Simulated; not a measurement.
# Si4Hg: from a guess to a relaxed structure, part 3 of 3

The task: take a trial cell of Si4Hg to zero force and stress.

DFT PBE, scalar-relativistic, plane waves, PAW. Earlier steps stand in the parts before.

## Step 4: Full relaxation

The end of the coarse run is made exact in the group found at a tolerance of 0.06 Å and reduced to its primitive cell.

Input file input.yaml:

```yaml
crystal:
  lattice:
    - [-3.0187058282, 3.0187058282, 3.0187058282]
    - [3.0187058282, -3.0187058282, 3.0187058282]
    - [3.0187058282, 3.0187058282, -3.0187058282]
  atoms:
    - { symbol: Si, position: [0.5, 0.5, 0.5] }
    - { symbol: Si, position: [0.0, 0.0, 0.5] }
    - { symbol: Si, position: [0.0, 0.5, 0.0] }
    - { symbol: Si, position: [0.5, 0.0, 0.0] }
    - { symbol: Hg, position: [0.0, 0.0, 0.0] }
basis:
  ecutwfc: 420
kpoints:
  mp_grid: { grid: [10, 10, 10] }
hamiltonian:
  xc: pbe
scf:
  occupations: { method: gaussian, width: 0.1 }
output:
  forces: true
  stress: true
  eigenvalues: true
  write_density: true
  write_potential: true
  elf: true
  volumetric_format: npy
relax:
  adjacent_minimum: "off"
  f_tol: 0.01
  max_steps: 80
  cell: { stress_tol: 0.05 }
```

Launch:

```sh
dft run input.yaml --threads 1 --pin off --max-ram 2048MiB --backend cpu --events-out ev --progress --plain --runs-dir out
```

The log of the run:

```text
Warning: RAYON_NUM_THREADS=1 ignored (pool sized by the plan → 1); use --threads N
Engine: dft, aarch64-unknown-linux-gnu
Pseudopotentials: kind: paw
Pseudopotential: Si, paw, valence charge 4, recommended cutoff 420 eV (normal), Si.paw
Pseudopotential: Hg, paw, valence charge 20, recommended cutoff 420 eV (normal), Hg.paw
Functional definition: PBE
  parameter kappa = 0.804
  parameter beta = 0.06672455060314922
  exchange = pbe_x(kappa = kappa, mu = beta*pi^2/3)
  correlation = pbe_c(beta = beta)
Crystal: 5 atoms, lattice volume = 110.033 Å³
Basis set: ecut = 420 eV, 2123 PW (Γ), exchange–correlation on 72×72×72 points (8 copies of the dense FFT grid, shifted against one another)
Bands: 23, of which v1, the nominal top of the filled ones, is band 18 counted from 1 (17 counted from 0)
Symmetry: 48 space group operations
Space group: Im-3m (ITA 229), of the structure as read, at distance tolerance 4.8e-5 Å
k-points: 47 of 1000
Non-local potential: Si, projectors of the file, l = 0: 2, l = 1: 2, l = 2: 2
Non-local potential: Hg, projectors of the file, l = 0: 3, l = 1: 2, l = 2: 2, l = 3: 1
PAW form: soft (Blöchl's): semilocal exchange-correlation on the pseudo side does not see the compensation charge
PAW one-centre angular grid: Si, 110 points (default); XC on 64 Gauss nodes
PAW one-centre angular grid: Hg, 590 points (default); XC on 64 Gauss nodes
Initial density: superposition of atomic densities (neutral atoms: chi_scale 0, normalization atom), corrected by the library's trained network
Initial wavefunctions: pseudopotential atomic-orbital guess
Functional: x = pbe(κ = 0.804, μ = 0.2195149727645171), c = pbe(β = 0.06672455060314922)
SCF iter   1: F=—  HF=-16351.042158 eV  |F-HF|=—  |Δ(HF+E_count)|=         —  Δρ=1.34e-3  dr2=2.93e-3  ethr=1.77e-3  ⟨swp⟩=5.6  Hψ=5349  notcnv=0
preconditioner: auto → Kerker (q_TF=auto, 2.265 Å⁻¹)  [metal: Δε(μ)=0.008 eV  Ē_g=7.982 eV  σ=0.100 eV  W_gap=0.05  n_scr=18 (ndim 8)  ℏωp=18.7 eV  f_vac=0.000  D(μ)=2.82/eV (n_scr^D=18)]
SCF iter   2: F=—  HF=-16351.042748 eV  |F-HF|=—  |Δ(HF+E_count)|=   5.91e-4  Δρ=8.45e-4  dr2=1.10e-3  ethr=8.15e-6  ⟨swp⟩=2.0  Hψ=1917  notcnv=0
SCF iter   3: F=—  HF=-16351.043076 eV  |F-HF|=—  |Δ(HF+E_count)|=   3.27e-4  Δρ=2.37e-4  dr2=1.67e-4  ethr=3.05e-6  ⟨swp⟩=2.0  Hψ=1702  notcnv=0
SCF iter   4: F=—  HF=-16351.043075 eV  |F-HF|=—  |Δ(HF+E_count)|=   3.44e-7  Δρ=8.75e-5  dr2=1.79e-5  ethr=4.63e-7  ⟨swp⟩=2.5  Hψ=1662  notcnv=0
SCF iter   5: F=—  HF=-16351.043066 eV  |F-HF|=—  |Δ(HF+E_count)|=   9.75e-6  Δρ=2.08e-5  dr2=7.52e-7  ethr=4.98e-8  ⟨swp⟩=2.0  Hψ=1553  notcnv=0
SCF iter   6: F=-16351.043066 eV  HF=-16351.043066 eV  |F-HF|=3.01e-8  |Δ(HF+E_count)|=   1.67e-7  Δρ=8.29e-6  dr2=8.82e-8  ethr=2.78e-10  ⟨swp⟩=11.7  Hψ=8490  notcnv=0
SCF 1 converged in 6 iterations: F = -16351.043066 eV  dr2 = 8.82e-8
relax step   1: F+E_penalty+E_count = -16351.04306575 eV  Δ(F+E_penalty+E_count) = +0.000e0 eV  max|allowed force component| = 1.327e-29 eV/Å  Δτ_max = 0.0000 Å  P = +0.495 GPa  Ω = 110.033 Å³  (6 SCF iters, dr2 threshold 1.00e-7 eV, accepted)
Crystal: 5 atoms, lattice volume = 111.187 Å³
Basis set: ecut = 420 eV, 2171 PW (Γ), exchange–correlation on 72×72×72 points (8 copies of the dense FFT grid, shifted against one another)
Initial density: handed on by an earlier stage of this run
Initial wavefunctions: those handed on with the density
iter 1 solved again at ethr=1.84e-6 eV; its pass at ethr=3.10e-3 eV (dr2=6.63e-4 eV) is discarded
SCF iter   1: F=—  HF=-16351.044590 eV  |F-HF|=—  |Δ(HF+E_count)|=         —  Δρ=7.06e-4  dr2=1.24e-3  ethr=1.84e-6  ⟨swp⟩=2.1  Hψ=6186  notcnv=0
eigensolver tolerance schedule calibrated: the retry pair's looser diagonalisation under-reported the residual by θ = 0.47 (0.14/decade); ethr = c·dr2/N_el runs at the constant in force after the calibration composes with the one it found (an armed cap, an earlier calibration), c = 4.8e-2
preconditioner: auto → Kerker (q_TF=auto, 2.261 Å⁻¹)  [metal: Δε(μ)=0.004 eV  Ē_g=7.952 eV  σ=0.100 eV  W_gap=0.02  n_scr=18 (ndim 8)  ℏωp=18.6 eV  f_vac=0.000  D(μ)=2.92/eV (n_scr^D=18)]
SCF iter   2: F=—  HF=-16351.044309 eV  |F-HF|=—  |Δ(HF+E_count)|=   2.81e-4  Δρ=2.92e-4  dr2=2.23e-4  ethr=1.65e-6  ⟨swp⟩=2.1  Hψ=1659  notcnv=0
SCF iter   3: F=—  HF=-16351.044222 eV  |F-HF|=—  |Δ(HF+E_count)|=   8.62e-5  Δρ=1.13e-4  dr2=2.25e-5  ethr=2.96e-7  ⟨swp⟩=2.0  Hψ=1645  notcnv=0
SCF iter   4: F=—  HF=-16351.044220 eV  |F-HF|=—  |Δ(HF+E_count)|=   2.57e-6  Δρ=2.27e-5  dr2=6.79e-7  ethr=2.98e-8  ⟨swp⟩=2.1  Hψ=1754  notcnv=0
SCF iter   5: F=-16351.044220 eV  HF=-16351.044220 eV  |F-HF|=1.79e-9  |Δ(HF+E_count)|=   2.34e-7  Δρ=7.91e-6  dr2=6.33e-8  ethr=6.63e-10  ⟨swp⟩=10.4  Hψ=8172  notcnv=0
SCF 2 converged in 5 iterations: F = -16351.044220 eV  dr2 = 6.33e-8
relax step   2: F+E_penalty+E_count = -16351.04421995 eV  Δ(F+E_penalty+E_count) = -1.154e-3 eV  max|allowed force component| = 1.982e-30 eV/Å  Δτ_max = 0.0000 Å  P = -0.122 GPa  Ω = 111.187 Å³  energy of the carried Pulay correction = -1.687e-4 eV  (5 SCF iters, dr2 threshold 5.00e-7 eV, accepted)
Crystal: 5 atoms, lattice volume = 110.958 Å³
iter 1 solved again at ethr=6.75e-8 eV; its pass at ethr=3.10e-3 eV (dr2=2.43e-5 eV) is discarded
SCF iter   1: F=—  HF=-16351.044380 eV  |F-HF|=—  |Δ(HF+E_count)|=         —  Δρ=1.34e-4  dr2=4.57e-5  ethr=6.75e-8  ⟨swp⟩=2.2  Hψ=6169  notcnv=0
eigensolver tolerance schedule calibrated: the retry pair's looser diagonalisation under-reported the residual by θ = 0.47 (0.10/decade); ethr = c·dr2/N_el runs at the constant in force after the calibration composes with the one it found (an armed cap, an earlier calibration), c = 9.9e-2
preconditioner: auto → Kerker (q_TF=auto, 2.262 Å⁻¹)  [metal: Δε(μ)=0.002 eV  Ē_g=7.945 eV  σ=0.100 eV  W_gap=0.01  n_scr=18 (ndim 8)  ℏωp=18.7 eV  f_vac=0.000  D(μ)=2.88/eV (n_scr^D=18)]
SCF iter   2: F=—  HF=-16351.044344 eV  |F-HF|=—  |Δ(HF+E_count)|=   3.55e-5  Δρ=5.67e-5  dr2=8.25e-6  ethr=6.75e-8  ⟨swp⟩=2.1  Hψ=1684  notcnv=0
SCF iter   3: F=—  HF=-16351.044342 eV  |F-HF|=—  |Δ(HF+E_count)|=   2.13e-6  Δρ=2.13e-5  dr2=7.96e-7  ethr=2.28e-8  ⟨swp⟩=2.4  Hψ=1594  notcnv=0
SCF iter   4: F=-16351.044342 eV  HF=-16351.044342 eV  |F-HF|=1.02e-10  |Δ(HF+E_count)|=   1.29e-7  Δρ=4.20e-6  dr2=2.22e-8  ethr=1.02e-10  ⟨swp⟩=6.9  Hψ=7455  notcnv=0
SCF 3 converged in 4 iterations: F = -16351.044342 eV  dr2 = 2.22e-8
relax step   3: F+E_penalty+E_count = -16351.04434217 eV  Δ(F+E_penalty+E_count) = -1.222e-4 eV  max|allowed force component| = 1.361e-30 eV/Å  Δτ_max = 0.0000 Å  P = -0.002 GPa  Ω = 110.958 Å³  energy of the carried Pulay correction = -1.353e-4 eV  (4 SCF iters, dr2 threshold 3.70e-8 eV, accepted)
Initial wavefunctions: pseudopotential atomic-orbital guess (no wavefunctions were taken with the density)
iter 1 solved again at ethr=4.33e-7 eV; its pass at ethr=3.10e-3 eV (dr2=1.56e-4 eV) is discarded
SCF iter   1: F=—  HF=-16351.044444 eV  |F-HF|=—  |Δ(HF+E_count)|=         —  Δρ=6.23e-5  dr2=1.24e-7  ethr=4.33e-7  ⟨swp⟩=3.0  Hψ=8092  notcnv=0
eigensolver tolerance schedule: the retry pair's looser diagonalisation over-reported the residual by 1253.49 of it (diagonalisation noise at 0.21 of the residual, at the tolerance the schedule requests for it); recorded, not acted on — ethr = c·dr2/N_el stays at c = 1.0e-1
preconditioner: auto → Kerker (q_TF=auto, 2.262 Å⁻¹)  [metal: Δε(μ)=0.004 eV  Ē_g=7.948 eV  σ=0.100 eV  W_gap=0.02  n_scr=18 (ndim 8)  ℏωp=18.7 eV  f_vac=0.000  D(μ)=2.88/eV (n_scr^D=18)]
SCF iter   2: F=—  HF=-16351.044464 eV  |F-HF|=—  |Δ(HF+E_count)|=   1.93e-5  Δρ=3.16e-5  dr2=3.63e-8  ethr=3.45e-10  ⟨swp⟩=2.2  Hψ=1768  notcnv=0
SCF iter   3: F=—  HF=-16351.044478 eV  |F-HF|=—  |Δ(HF+E_count)|=   1.39e-5  Δρ=9.04e-7  dr2=1.18e-9  ethr=1.01e-10  ⟨swp⟩=1.1  Hψ=1133  notcnv=0
SCF iter   4: F=—  HF=-16351.044478 eV  |F-HF|=—  |Δ(HF+E_count)|=   3.27e-9  Δρ=3.16e-7  dr2=1.04e-10  ethr=3.27e-12  ⟨swp⟩=2.1  Hψ=1572  notcnv=0
SCF iter   5: F=-16351.044478 eV  HF=-16351.044478 eV  |F-HF|=3.64e-12  |Δ(HF+E_count)|=  3.97e-10  Δρ=5.44e-8  dr2=2.86e-12  ethr=1.00e-12  ⟨swp⟩=7.2  Hψ=5912  notcnv=0
SCF 4 converged in 5 iterations: F = -16351.044478 eV  dr2 = 2.86e-12
relax step   4: F+E_penalty+E_count = -16351.04447776 eV  Δ(F+E_penalty+E_count) = -1.356e-4 eV  max|allowed force component| = 7.856e-31 eV/Å  Δτ_max = 0.0000 Å  P = -0.001 GPa  Ω = 110.958 Å³  stress off target by 1.23e-3 GPa  SCF on the basis re-selected at this cell (its energy is not comparable with the rows above)  (5 SCF iters)
basis re-selected at this cell: Δ(F+E_penalty+E_count) = -1.356e-4 eV, ΔP = +0.001 GPa vs the last step (what re-selecting the basis moved, of the pressure what is left beyond the Pulay correction that the steps carried, after the strain that the cell walked since its last selection, with what the two solves' SCF thresholds leave and, on support functions, any second-order correction that the steps lacked; it is no measure of the basis error at this ecutwfc). This SCF's stress stands 1.23e-3 GPa from its target on what of the cell is left free (relax.cell.stress_tol is 5.00e-2 GPa) and its largest allowed force component is 7.86e-31 eV/Å (relax.f_tol is 1.00e-2 eV/Å): within both
SCF converged after 5 iterations
Free energy (F): -16351.044478 eV
Harris-Foulkes:  -16351.044478 eV  (|F-HF|=3.64e-12)
Internal energy: -16351.030060 eV  (E = F + TS)
E sigma→0 (E₀):  -16351.037269 eV
Entropy (-TS):   -0.014418 eV (-2.884 meV/atom)
Fermi energy:    7.698357 eV
--- Per-component energies (eV) ---
  E_band       = -511.158556
  E_kinetic    = 752.923218
  E_local      = -4213.309091  (includes V_loc(G=0)·N_el)
  E_nonlocal   = 172.270335
  E_hartree    = 1833.453460
  E_xc         = -437.944229
  E_vxc        = -444.809891  (∫ρ·V_xc dr)
  E_paw        = -11990.230244  (= ΣΔE_a)
  E_vpaw       = -445.140935  (= ΣTr[D̂ρ^β])
  E_aug_tail   = 0.000967  (compensation charges beyond the density's cutoff)
  E_ewald      = -2468.194476
  E_smearing   = -0.014418  (= −TS)
  E_closure    = 0.000000  (closes the sum)
  Σ components = -16351.044478   (vs F -16351.044478, Δ=0.00e0)
--- Forces (eV/Å), atoms counted from 1 ---
  atom   1  Si    -0.00000000    -0.00000000    -0.00000000
  atom   2  Si    -0.00000000    -0.00000000     0.00000000
  atom   3  Si     0.00000000     0.00000000    -0.00000000
  atom   4  Si    -0.00000000    -0.00000000     0.00000000
  atom   5  Hg    -0.00000000     0.00000000     0.00000000
  max |Σ_I F_I| component: 2.20e-30 eV/Å
--- Stress (GPa, compression-positive) ---
       -0.001227       0.000000       0.000000
       -0.000000      -0.001227      -0.000000
        0.000000      -0.000000      -0.001227
  P = ⅓ Tr σ = -0.0012 GPa (-0.012 kbar)
--- Band table (eV; the first three rows and the last of 47) ---
  k-point 0: bands = ["-108.5799", "-57.0221", "-57.0221", "-57.0221", "-3.7615", "-1.5930", "-1.5930", "-1.5930", "-0.5578", "-0.5578", "3.8062", "3.8062", "3.8062", "3.9629", "3.9629", "3.9629", "5.6014", "5.6014", "5.6014", "5.8227", "10.7118", "10.7118", "11.3153"]
  k-point 1: bands = ["-108.5799", "-57.0221", "-57.0221", "-57.0221", "-3.6878", "-1.6035", "-1.5908", "-1.5578", "-0.5644", "-0.5614", "2.7858", "3.0098", "3.6908", "3.9748", "4.3982", "4.8549", "5.6250", "5.7283", "5.8601", "6.4129", "10.7192", "10.8727", "11.0246"]
  k-point 2: bands = ["-108.5799", "-57.0221", "-57.0221", "-57.0221", "-3.4723", "-1.6308", "-1.5812", "-1.4575", "-0.5807", "-0.5707", "1.6087", "2.2519", "3.4702", "3.9940", "4.3828", "5.7283", "5.9021", "6.0324", "6.5025", "7.6967", "9.9135", "10.1713", "11.4206"]
  k-point 46: bands = ["-108.5799", "-57.0222", "-57.0222", "-57.0222", "-1.1273", "-1.1273", "-1.1273", "-0.7447", "-0.7447", "-0.5589", "-0.5436", "-0.5436", "-0.5436", "4.1594", "4.1594", "5.1048", "8.1162", "8.1162", "8.1162", "11.3424", "11.3424", "11.3424", "13.4818"]
--- Relaxed structure (3 steps of the walk, 3 accepted, 1 SCFs on fresh bases) ---
  F+E_penalty+E_count = -16351.04447776 eV   max|allowed force component| = 7.856e-31 eV/Å   (the final SCF, on the basis selected at the relaxed cell)
  cell:  # Å, volume = 110.9577 Å³
    - [-3.0271395568090687, 3.0271395568090687, 3.0271395568090687]
    - [3.0271395568090687, -3.0271395568090687, 3.0271395568090687]
    - [3.0271395568090687, 3.0271395568090687, -3.0271395568090687]
  atoms:
    - { symbol: Si, position: [0.5, 0.5, 0.5] }
    - { symbol: Si, position: [0.0, 0.0, 0.5] }
    - { symbol: Si, position: [0.0, 0.5, 0.0] }
    - { symbol: Si, position: [0.5, 0.0, 0.0] }
    - { symbol: Hg, position: [1.1164974643080222e-35, -1.594996377599442e-36, -4.253323673573082e-36] }
```

Wall time 33 s (1 thread of Arm Neoverse V1, shared host); peak memory 0.41 GiB.

The steps of the relaxation:

```
step  energy from step 1 (eV/cell)  largest force component (eV/Å)  pressure (GPa)  volume (Å³)
   1                        0.0000                          0.0000            0.49       110.03
   2                       -0.0012                          0.0000           -0.12       111.19
   3                       -0.0013                          0.0000            0.00       110.96
   4                       -0.0014                          0.0000            0.00       110.96
```

Step 1 is the start. Step 4 repeats the geometry before it on a plane-wave basis chosen anew for that cell, so its energy need not be comparable with the rows above.

Lengths and angles in the start's conventional setting:

|  | before | after | change |
| --- | --- | --- | --- |
| a (Å) | 6.037 | 6.054 | +0.3 % |
| b (Å) | 6.037 | 6.054 | +0.3 % |
| c (Å) | 6.037 | 6.054 | +0.3 % |
| volume (Å³/atom) | 22.01 | 22.19 | +0.8 % |
| shortest distance (Å) | 2.614 | 2.622 | +0.3 % |
| space group (0.01 Å) | Im-3m | Im-3m | same |

The run keeps the 48 symmetry operations of the start, so it could not have lowered the symmetry.

The maps below are laid out on this run's own conventional cell (a, b, c = 6.054, 6.054, 6.054 Å).

Density in a lattice plane of the grid's cell (edges 6.05 and 6.05 Å, at 0.250 of the third edge), which holds Si.

Ten even steps from '0' (0.04 e/Å³) to '9' (0.37 e/Å³):
```
333455654211011245655433
334678886432123468987643
346899899753235799899864
457985358974447985358975
458972027985458972027985
447985358975457985358974
235799899864346899899753
123468887643334678986432
011245655433333455654211
001234444333233344443210
011245655433333455654211
123468887643334678986432
235799899864346899899753
447985358975457985358974
458972027985458972027985
457985358974447985358975
346899899753235799899864
334678886432123468987643
333455654211011245655433
233344443210001234444333
```
Columns run along the first of these edges and rows up along the second, over one cell in 24 and 20 even steps from the bottom left corner. Atoms in the plane (fractional): Si at (0.25, 0.25), Si at (0.25, 0.75), Si at (0.75, 0.75), Si at (0.75, 0.25).

ELF in the same plane.

Values, 12 rows by 12 columns:
```
0.21 0.33 0.61 0.76 0.73 0.49 0.26 0.49 0.73 0.76 0.61 0.33
0.36 0.61 0.67 0.57 0.72 0.73 0.46 0.73 0.72 0.56 0.67 0.61
0.51 0.76 0.56 0.77 0.56 0.76 0.51 0.76 0.56 0.77 0.56 0.76
0.46 0.73 0.72 0.57 0.67 0.61 0.36 0.61 0.67 0.56 0.72 0.73
0.26 0.49 0.73 0.76 0.61 0.33 0.21 0.33 0.61 0.76 0.73 0.49
0.14 0.26 0.46 0.51 0.36 0.21 0.19 0.21 0.36 0.51 0.46 0.26
0.26 0.49 0.73 0.76 0.61 0.33 0.21 0.33 0.61 0.76 0.73 0.49
0.46 0.73 0.72 0.56 0.67 0.61 0.36 0.61 0.67 0.56 0.72 0.73
0.51 0.76 0.56 0.76 0.56 0.76 0.51 0.76 0.57 0.77 0.57 0.76
0.36 0.61 0.67 0.56 0.72 0.73 0.46 0.73 0.72 0.56 0.67 0.61
0.21 0.33 0.61 0.76 0.73 0.49 0.26 0.49 0.73 0.76 0.61 0.33
0.19 0.21 0.36 0.51 0.46 0.26 0.14 0.26 0.46 0.51 0.36 0.21
```
Columns run along the first of these edges and rows up along the second, over one cell in 12 and 12 even steps from the bottom left corner. Atoms in the plane (fractional): Si at (0.25, 0.25), Si at (0.25, 0.75), Si at (0.75, 0.75), Si at (0.75, 0.25).

Both are smooth fields of the valence electrons: close to the nuclei they are not physical.

The highest ELF values outside the cores: 0.80 on the Si–Si line, 1.0 Å from Si; 0.74 in the shell around Si, 0.9 Å from Si.

## Step 5: Changed: xc_grid 1, chi_scale 0.0

Input file input.yaml:

```yaml
crystal:
  lattice:
    - [-3.0271395568, 3.0271395568, 3.0271395568]
    - [3.0271395568, -3.0271395568, 3.0271395568]
    - [3.0271395568, 3.0271395568, -3.0271395568]
  atoms:
    - { symbol: Si, position: [0.5, 0.5, 0.5] }
    - { symbol: Si, position: [0.0, 0.0, 0.5] }
    - { symbol: Si, position: [0.0, 0.5, 0.0] }
    - { symbol: Si, position: [0.5, 0.0, 0.0] }
    - { symbol: Hg, position: [0.0, 0.0, 0.0] }
basis:
  ecutwfc: 420
  xc_grid: 1
kpoints:
  mp_grid: { grid: [10, 10, 10] }
hamiltonian:
  xc: pbe
scf:
  occupations: { method: gaussian, width: 0.1 }
  initial_density: { chi_scale: 0.0 }
output:
  forces: true
  eigenvalues: true
  stress: true
```

Launch:

```sh
dft run input.yaml --threads 1 --pin off --max-ram 2048MiB --backend cpu --events-out ev --progress --plain --runs-dir out
```

The log of the run (excerpt; [...] marks lines left out):

```text
Warning: RAYON_NUM_THREADS=1 ignored (pool sized by the plan → 1); use --threads N
[...]
Pseudopotentials: kind: paw
Pseudopotential: Si, paw, valence charge 4, recommended cutoff 420 eV (normal), Si.paw
Pseudopotential: Hg, paw, valence charge 20, recommended cutoff 420 eV (normal), Hg.paw
Functional definition: PBE
[...]
Crystal: 5 atoms, lattice volume = 110.958 Å³
Basis set: ecut = 420 eV, 2171 PW (Γ)
[...]
  atom   2  Si    -0.00000000    -0.00000000     0.00000000
  atom   3  Si    -0.00000000     0.00000000    -0.00000000
  atom   4  Si    -0.00000000     0.00000000     0.00000000
  atom   5  Hg    -0.00000000     0.00000000    -0.00000000
[...]
--- Stress (GPa, compression-positive) ---
       -0.000335      -0.000000      -0.000000
        0.000000      -0.000335       0.000000
       -0.000000      -0.000000      -0.000335
  P = ⅓ Tr σ = -0.0003 GPa (-0.003 kbar)
--- Band table (eV; the first three rows and the last of 47) ---
[... band rows left out ...]
[...]
```

Run time: 7.9 s. Hardware: 1 thread of Arm Neoverse V1, shared host; peak memory 0.37 GiB.

```csv
run,ending,energy change,pressure (GPa),gap (eV),force (eV/Å),cycles,time
step 4,converged,0,0.0,0.00,0.00,-,33 s
variant,converged,0.0 meV/atom,0.0,0.00,0.00,8,7.9 s
```

Changing the numerical grids and start leaves the energy as it was (0.0 meV/atom).

## Step 6: Results

The summary covers parts 1 to 3. Changes of volume or cell count from the first structure of part 1.

| quantity | value |
| --- | --- |
| symmetry at the end (tolerance 0.05 Å) | space group Im-3m (No. 229) |
| conventional cell | a = 6.054 Å, b = 6.054 Å, c = 6.054 Å, α = 90.00°, β = 90.00°, γ = 90.00° |
| volume | 22.19 Å³/atom |
| energy over the elements | +1.13 eV/atom |
| gap on the mesh | none (metal) |

**Reading.** The space group Im-3m (No. 229) is kept, and the volume per atom grows by 30.8 % from the first guess. With a positive formation energy it can't be a ground state. No finished test with a distortion of lower symmetry is shown, so the end may be a saddle point. The runs treat Hg without spin-orbit coupling.
